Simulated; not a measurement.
# NaBi: the cost of one run

Computed with an electronic-structure code (DFT PBE, scalar-relativistic, plane waves, PAW, unless a step's input says otherwise).

1 further run of the same task is left out (it didn't finish).

**1. The system as given**

Symmetry: R-3m, No. 166, trigonal system. Conventional cell: a = 3.566 Å, b = 3.566 Å, c = 15.108 Å, α = 90.00°, β = 90.00°, γ = 120.00°. Na (site symmetry -3m) has 6 Bi at 3.25 Å and 6 Na at 3.57 Å as nearest neighbours. Bi (site symmetry -3m) has 6 Na at 3.25 Å and 6 Bi at 3.57 Å as nearest neighbours.

As a file:

```xyz
2
Lattice="1.7829 1.0293 5.0360 -1.7829 1.0293 5.0360 0.0000 -2.0587 5.0360" Properties=species:S:1:pos:R:3 pbc="T T T"
Na    0.0000    0.0000    7.5540
Bi    0.0000    0.0000    0.0000
```

A structure generator made this guess: species swapped into a database cell of MgGa (R-3m, No. 166), with Na on the Mg sites and Bi on the Ga sites. Its size is a rough estimate.

**2. The guess as it stands, on a coarse mesh**

File input.yaml:

```yaml
crystal:
  lattice:
    - [1.78287676, 1.02934438, 5.03598087]
    - [-1.78287676, 1.02934438, 5.03598087]
    - [0.0, -2.05868876, 5.03598087]
  atoms:
    - { symbol: Na, position: [0.5, 0.5, 0.5] }
    - { symbol: Bi, position: [0.0, 0.0, 0.0] }
basis:
  ecutwfc: 420
kpoints:
  mp_grid: { grid: [6, 6, 6] }
hamiltonian:
  xc: pbe
scf:
  occupations: { method: gaussian, width: 0.1 }
  lower_state_search: "off"
output:
  forces: true
  stress: true
  eigenvalues: true
```

Started as:

```
$ dft run input.yaml --threads 1 --pin off --max-ram 2048MiB --backend cpu --events-out ev --progress --plain --runs-dir out
```

What time and memory should one allow on 1 thread of Intel Xeon Platinum 8259CL at 2.50GHz (Skylake/Cascade Lake), shared host?

About 1.9 s, with a peak of 0.37 GiB.
